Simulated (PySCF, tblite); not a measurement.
# CH₈GeO₃Si: geometry, infrared bands and NMR shifts

Wanted: the infrared bands and NMR shifts of CH₈GeO₃Si (`CO[Si@@H](O)[O][GeH3]`), by calculation.

The runs use tblite 0.8.0 and PySCF 2.14.0, with density-fitted response routines of our own; the level of theory stands in each step. All values are computed, except where a source is named. Atoms count from 0, in the outputs and in this text.

### 1 Starting geometry

14 atoms, charge 0, multiplicity 1; geometry from: force field or distance geometry start.

Bonds of the start (Å): C0–O1 1.40, O1–Si2 1.72, Si2–O3 1.74, Si2–O4 1.71, O4–Ge5 1.79, C0–H6 1.11, C0–H7 1.12, C0–H8 1.11, Si2–H9 1.47, O3–H10 0.99, Ge5–H11 1.56, Ge5–H12 1.55, Ge5–H13 1.55.

### 2 Relaxing the molecule with GFN2-xTB

The job: settings as JSON, then the geometry in Å.

```
{"job": {"kind": "relax", "xc": "GFN2-xTB", "basis": "xTB"}, "charge": 0, "multiplicity": 1}
C     -1.858600    -0.179800     1.119800
O     -0.606400     0.427000     0.993200
Si    -0.160100     0.476600    -0.670800
O     -1.050400     1.743800    -1.453400
O      1.513000     0.799400    -0.816500
Ge     2.337800    -0.680300    -0.249100
H     -2.145600    -0.193900     2.190300
H     -2.642900     0.415200     0.592500
H     -1.846600    -1.235200     0.766300
H     -0.502400    -0.796000    -1.331200
H     -0.826000     2.550500    -0.933100
H      1.957900    -0.969000     1.231200
H      3.870900    -0.468700    -0.322700
H      1.958700    -1.890000    -1.138800
```

Run with:

```
$ OMP_NUM_THREADS=1 python probes_run.py task.json out
```

One launch serves the whole session: the jobs run in the order shown.

Log:

```text
step      E/eV     max force
  0    -604.16974    2.967
  1    -604.50692    1.857
  2    -604.70079    1.688
  3    -604.75208    0.715
  4    -604.79541    0.468
  5    -604.82207    0.619
  6    -604.85197    0.551
  7    -604.87566    0.417
  8    -604.89808    0.395
  9    -604.91980    0.409
 10    -604.93966    0.432
 11    -604.95903    0.301
 12    -604.97543    0.323
 13    -604.99037    0.326
 14    -605.00922    0.427
 15    -605.02685    0.357
 16    -605.03833    0.288
 17    -605.04639    0.267
 18    -605.05314    0.243
 19    -605.06127    0.263
 20    -605.07069    0.298
 21    -605.07924    0.295
 22    -605.08555    0.188
 23    -605.09048    0.253
 24    -605.09648    0.332
 25    -605.10440    0.289
 26    -605.11038    0.189
 27    -605.11353    0.113
 28    -605.11579    0.165
 29    -605.11855    0.230
 30    -605.12312    0.256
 31    -605.12984    0.249
 32    -605.13706    0.303
 33    -605.14363    0.231
 34    -605.14827    0.221
 35    -605.15224    0.221
 36    -605.15448    0.096
 37    -605.15593    0.082
 38    -605.15720    0.087
 39    -605.15971    0.118
 40    -605.16199    0.121
 41    -605.16378    0.099
 42    -605.16520    0.094
 43    -605.16654    0.098
 44    -605.16775    0.122
 45    -605.16882    0.145
 46    -605.16974    0.099
 47    -605.17049    0.063
 48    -605.17120    0.058
 49    -605.17171    0.058
 50    -605.17218    0.051
 51    -605.17253    0.050
 52    -605.17289    0.041
 53    -605.17332    0.055
 54    -605.17374    0.053
 55    -605.17405    0.038
 56    -605.17427    0.037
 57    -605.17455    0.064
 58    -605.17503    0.110
 59    -605.17586    0.128
 60    -605.17744    0.286
 61    -605.17835    0.075
 62    -605.17917    0.140
 63    -605.18014    0.266
 64    -605.18113    0.154
 65    -605.18323    0.245
 66    -605.18610    0.156
 67    -605.18753    0.182
 68    -605.18842    0.378
 69    -605.12544    2.017
 70    -605.19150    0.071
 71    -605.19220    0.065
 72    -605.19465    0.073
 73    -605.19548    0.109
 74    -605.19613    0.104
 75    -605.19701    0.063
 76    -605.19752    0.053
 77    -605.19804    0.052
 78    -605.19827    0.039
 79    -605.19843    0.032
 80    -605.19854    0.024
 81    -605.19865    0.024
 82    -605.19873    0.030
 83    -605.19883    0.029
 84    -605.19898    0.030
 85    -605.19923    0.034
 86    -605.19952    0.043
 87    -605.19974    0.049
 88    -605.19988    0.052
 89    -605.20005    0.058
 90    -605.20037    0.051
 91    -605.20086    0.060
 92    -605.20144    0.057
 93    -605.20196    0.056
 94    -605.20237    0.066
 95    -605.20279    0.067
 96    -605.20332    0.058
 97    -605.20382    0.041
 98    -605.20416    0.046
 99    -605.20443    0.063
100    -605.20468    0.040
101    -605.20497    0.046
102    -605.20510    0.039
103    -605.20525    0.033
104    -605.20549    0.041
105    -605.20592    0.058
106    -605.20650    0.058
107    -605.20706    0.046
108    -605.20749    0.046
109    -605.20785    0.052
110    -605.20825    0.068
111    -605.20887    0.082
112    -605.20839    0.176
113    -605.21001    0.043
114    -605.21065    0.042
115    -605.19378    0.593
116    -605.21140    0.067
117    -605.21187    0.059
118    -605.19999    0.483
119    -605.21281    0.051
120    -605.21340    0.037
121    -605.21237    0.212
122    -605.21430    0.028
123    -605.21453    0.032
124    -605.21475    0.047
125    -605.21488    0.048
126    -605.21525    0.067
127    -605.21544    0.067
128    -605.21569    0.048
129    -605.21587    0.030
130    -605.21603    0.028
131    -605.21615    0.031
132    -605.21627    0.031
133    -605.21645    0.033
134    -605.21672    0.031
135    -605.21701    0.037
136    -605.21655    0.135
137    -605.21741    0.031
138    -605.21758    0.026
139    -605.21739    0.108
140    -605.21797    0.024
141    -605.21812    0.022
142    -605.21795    0.102
143    -605.21845    0.023
144    -605.21858    0.026
145    -605.21884    0.070
146    -605.21918    0.035
147    -605.21943    0.030
148    -605.22007    0.042
149    -605.22028    0.032
150    -605.22048    0.036
151    -605.22065    0.027
152    -605.22073    0.026
153    -605.22079    0.017
154    -605.22085    0.013
155    -605.22092    0.022
156    -605.22100    0.028
157    -605.22112    0.030
158    -605.22128    0.027
159    -605.22146    0.030
160    -605.22167    0.036
161    -605.22196    0.037
162    -605.22236    0.047
163    -605.22263    0.091
164    -605.22316    0.065
165    -605.22351    0.041
166    -605.22384    0.066
167    -605.22396    0.035
168    -605.22411    0.028
169    -605.22425    0.032
170    -605.22431    0.033
171    -605.22441    0.023
172    -605.22453    0.026
173    -605.22469    0.037
174    -605.22491    0.050
175    -605.22517    0.052
176    -605.22549    0.065
177    -605.22579    0.049
178    -605.22613    0.038
179    -605.22631    0.031
180    -605.22643    0.021
181    -605.22650    0.015
182    -605.22655    0.015
183    -605.22658    0.011
184    -605.22660    0.014
185    -605.22661    0.016
186    -605.22663    0.012
187    -605.22664    0.010
188    -605.22666    0.014
189    -605.22669    0.012
190    -605.22672    0.010
191    -605.22674    0.008
```

Step by step: (not every step is listed)

```csv
step,energy from step 0 (eV),largest force (eV/Å)
0,0.0000,2.9667
1,-0.3372,1.8570
2,-0.5310,1.6881
3,-0.5823,0.7150
4,-0.6257,0.4677
5,-0.6523,0.6192
6,-0.6822,0.5506
7,-0.7059,0.4173
8,-0.7283,0.3946
25,-0.9347,0.2885
42,-0.9955,0.0939
59,-1.0061,0.1283
76,-1.0278,0.0529
93,-1.0322,0.0559
110,-1.0385,0.0682
127,-1.0457,0.0673
144,-1.0488,0.0265
161,-1.0522,0.0369
178,-1.0564,0.0384
186,-1.0569,0.0118
187,-1.0569,0.0102
188,-1.0569,0.0144
189,-1.0569,0.0116
190,-1.0570,0.0105
191,-1.0570,0.0083
```

Distances of close pairs at the start and the end, largest changes first:

```
   bond  before (Å)  after (Å)  change (Å)
Si2–Ge5       2.785      2.960      +0.176
 Si2–O3       1.735      1.622      -0.114
 O1–Si2       1.724      1.623      -0.101
 Si2–O4       1.710      1.619      -0.091
Ge5–H11       1.555      1.495      -0.060
Ge5–H13       1.549      1.494      -0.055
Ge5–H12       1.549      1.498      -0.051
 O3–H10       0.986      0.952      -0.034
```

The end geometry stands in the next job.

### 3 Harmonic vibrations with GFN2-xTB

The job: settings as JSON, then the geometry in Å.

```
{"job": {"kind": "ir", "xc": "GFN2-xTB", "basis": "xTB"}, "charge": 0, "multiplicity": 1}
C     -1.817351    -0.424650     1.122675
O     -0.579494    -0.343358     0.473183
Si    -0.307727     0.436698    -0.923367
O     -0.841666     1.961471    -0.784479
O      1.301314     0.349530    -1.083545
Ge     2.309561    -0.597570    -0.004482
H     -1.651751    -0.859811     2.108277
H     -2.261223     0.566131     1.228411
H     -2.503215    -1.058119     0.556111
H     -0.919958    -0.225964    -2.065488
H     -0.473041     2.641940    -1.339371
H      2.238373    -0.015423     1.370495
H      3.657735    -0.413714    -0.631569
H      1.847765    -2.017635    -0.049016
```

Log:

```text
mode    cm-1     km/mol
  1      61.0      3.35
  2      65.0      2.81
  3      93.4      0.01
  4     109.5      3.44
  5     135.5      1.80
  6     174.6     34.96
  7     194.8     15.23
  8     250.5     90.55
  9     335.0      7.64
 10     353.5     82.36
 11     486.9    111.84
 12     581.5    104.69
 13     610.6     64.38
 14     696.4    131.23
 15     738.8     18.38
 16     744.6    426.40
 17     759.1    135.37
 18     803.1    117.23
 19     807.9    149.79
 20     818.3    276.90
 21     899.3    187.28
 22     962.2    478.60
 23    1137.2     77.36
 24    1137.9     56.71
 25    1160.1     82.70
 26    1412.9      0.52
 27    1477.8      3.71
 28    1487.7      3.21
 29    1966.6     57.58
 30    2047.9    484.94
 31    2055.2    492.51
 32    2322.2    265.87
 33    2957.2     42.77
 34    2979.3     33.89
 35    2994.9     23.23
 36    3694.9     40.88
```

The strongest bands and the atoms that carry them (share of the mass-weighted mode):

```
cm⁻¹  km/mol                         atoms
 745   426.4  H12 28 %, H11 27 %, H13 26 %
 808   149.8  H11 55 %, H12 21 %, H13 18 %
 818   276.9             H10 52 %, O3 17 %
 899   187.3    Si2 33 %, O3 32 %, O4 18 %
 962   478.6    O4 42 %, Si2 39 %, O3 14 %
2048   484.9            H11 51 %, H12 47 %
2055   492.5  H13 70 %, H11 16 %, H12 12 %
2322   265.9                       H9 97 %
```

### 4 NMR shieldings: PBE0/pcSseg-1

Settings changed since step 3:

```diff
@@ -1,2 +1,2 @@
-{"job": {"kind": "ir", "xc": "GFN2-xTB", "basis": "xTB"}, "charge": 0, "multiplicity": 1}
+{"job": {"kind": "nmr", "xc": "PBE0", "basis": "pcSseg-1"}, "charge": 0, "multiplicity": 1}
 C     -1.817351    -0.424650     1.122675
```

With the program's defaults for keys left out, this is: GIAO PBE0/pcSseg-1 NMR shielding, non-relativistic, gas phase.

Log:

```text
coarse grid: 54328 points
cycle   1  E = -2634.0225469525  dE =  1.856e-01  |g| = 1.422e+00  |ddm| = 3.456e+00
cycle   2  E = -2633.6539810673  dE =  3.686e-01  |g| = 1.978e+00  |ddm| = 2.124e+00
cycle   3  E = -2634.2774977146  dE = -6.235e-01  |g| = 2.289e-01  |ddm| = 1.512e+00
cycle   4  E = -2634.2851132620  dE = -7.616e-03  |g| = 9.524e-02  |ddm| = 1.807e-01
cycle   5  E = -2634.2863282509  dE = -1.215e-03  |g| = 2.610e-02  |ddm| = 6.934e-02
cycle   6  E = -2634.2864339882  dE = -1.057e-04  |g| = 5.822e-03  |ddm| = 1.803e-02
cycle   7  E = -2634.2864379916  dE = -4.003e-06  |g| = 8.151e-04  |ddm| = 3.738e-03
final grid: 112776 points
cycle   8  E = -2634.2864395428  dE =  2.666e-08  |g| = 1.001e-03  |ddm| = 1.463e-03
cycle   9  E = -2634.2864393345  dE =  2.083e-07  |g| = 1.513e-03  |ddm| = 1.606e-03
cycle  10  E = -2634.2864397103  dE = -3.759e-07  |g| = 9.471e-05  |ddm| = 9.455e-04
cycle  11  E = -2634.2864397120  dE = -1.631e-09  |g| = 2.202e-05  |ddm| = 9.201e-05
cycle  12  E = -2634.2864397120  dE = -4.184e-11  |g| = 2.726e-06  |ddm| = 1.093e-05
converged SCF energy = -2634.2864397120

GIAO shielding tensors (ppm)
atom      isotropic    diamagn.    paramagn.     s11        s22        s33       span
  0 C      135.561     241.462    -105.900    108.683    111.920    186.080     77.396
  1 O      301.608     402.302    -100.694    247.865    311.025    345.933     98.068
  2 Si     404.148     883.330    -479.181    388.566    405.910    417.969     29.403
  3 O      278.048     389.697    -111.649    240.647    271.023    322.475     81.827
  4 O      304.133     404.348    -100.215    249.619    301.918    360.862    111.243
  5 Ge    1418.535    2756.755   -1338.220   1312.879   1329.606   1613.120    300.241
  6 H       27.833      28.544      -0.711     23.274     25.637     34.587     11.312
  7 H       27.739      28.658      -0.918     22.615     26.159     34.444     11.829
  8 H       27.936      28.453      -0.517     23.445     25.384     34.980     11.535
  9 H       27.169      31.203      -4.033     23.535     24.493     33.480      9.945
 10 H       29.508      31.356      -1.848     21.730     23.816     42.978     21.248
 11 H       26.755      30.067      -3.312     19.752     23.453     37.060     17.308
 12 H       27.018      28.623      -1.605     19.902     22.512     38.640     18.738
 13 H       26.875      29.882      -3.007     20.011     23.360     37.254     17.243
```

Run time: 27 s. Hardware: 1 thread of Arm Neoverse V2, shared host; peak memory 0.76 GiB.

Shifts follow as δ = σ(reference) − σ, with reference shieldings (ppm) from runs at the same level and on the same kind of geometry: 1H TMS 31.72, 13C TMS 186.9, 29Si TMS 349.2, 17O H2O 336.1, 73Ge GeMe4 1331. The references are single molecules in the gas phase, so shifts against H2O, NH3, PH3, H3PO4 or CFCl3 are not on the usual liquid scales and can be off by tens of ppm. Atoms listed in one row are averaged.

```
        atoms                              environment  σ (ppm)  δ (ppm)
           C0                methyl carbon bonded to O    135.6     51.4
H11, H12, H13      hydrogen on a germanium bonded to O    26.88     4.83
           H9      hydrogen on a silicon bonded to 3 O    27.17     4.55
   H6, H7, H8  hydrogen on a methyl carbon bonded to O    27.84     3.88
          H10       hydrogen on an oxygen bonded to Si    29.51     2.21
           O3                   oxygen bonded to Si, H    278.0     58.0
           O1                   oxygen bonded to C, Si    301.6     34.5
           O4                  oxygen bonded to Ge, Si    304.1     31.9
          Si2                 silicon bonded to 3 O, H    404.1    -55.0
          Ge5               germanium bonded to O, 3 H     1419      -88
```

The run also stored atomic charges by several schemes (e):

| atoms | Mulliken | IAO | Hirshfeld | ESP fit |
| --- | --- | --- | --- | --- |
| C0 | 0.00 | -0.20 | -0.03 | -0.30 |
| O1 | -0.66 | -0.65 | -0.22 | -0.29 |
| Si2 | 1.16 | 1.49 | 0.48 | 0.95 |
| O3 | -0.55 | -0.80 | -0.31 | -0.73 |
| O4 | -0.82 | -0.88 | -0.34 | -0.55 |
| Ge5 | 0.56 | 0.75 | 0.39 | 0.47 |

Mayer bond orders: C0–O1 0.89, O1–Si2 0.95, Si2–O3 1.07, Si2–O4 1.02, O4–Ge5 0.74.

### 5 Summary of results

| quantity | value |
| --- | --- |
| strongest single infrared mode (GFN2-xTB) | 2055 cm⁻¹, 493 km/mol |
| zero-point energy (GFN2-xTB) | 56.5 kcal/mol |
| 13C shifts against TMS (PBE0/pcSseg-1) | 51.4 ppm |
| 1H shifts against TMS (PBE0/pcSseg-1, means over atoms taken as alike) | 4.83, 4.55, 3.88, 2.21 ppm |
| 17O shifts against H2O (PBE0/pcSseg-1) | 58.0, 34.5, 31.9 ppm |
| 29Si shifts against TMS (PBE0/pcSseg-1) | -55.0 ppm |
| 73Ge shifts against GeMe4 (PBE0/pcSseg-1) | -88 ppm |

In words: Over 191 steps the energy fell by 1.057 eV; of the close pairs, Si2–Ge5 changed most, 2.785 to 2.960 Å. No mode is imaginary among the 36: a minimum at this level. The strongest single mode, at 2055 cm⁻¹, moves mainly H13. Unscaled tight-binding wavenumbers are off by several per cent, some by more. Its intensities can rank the bands wrongly. At PBE0/pcSseg-1: The largest span, 300 ppm, is at Ge5, where the paramagnetic term is -1338 ppm. Spin-orbit coupling is left out, which matters for shieldings and couplings at and beside the heavy atoms.
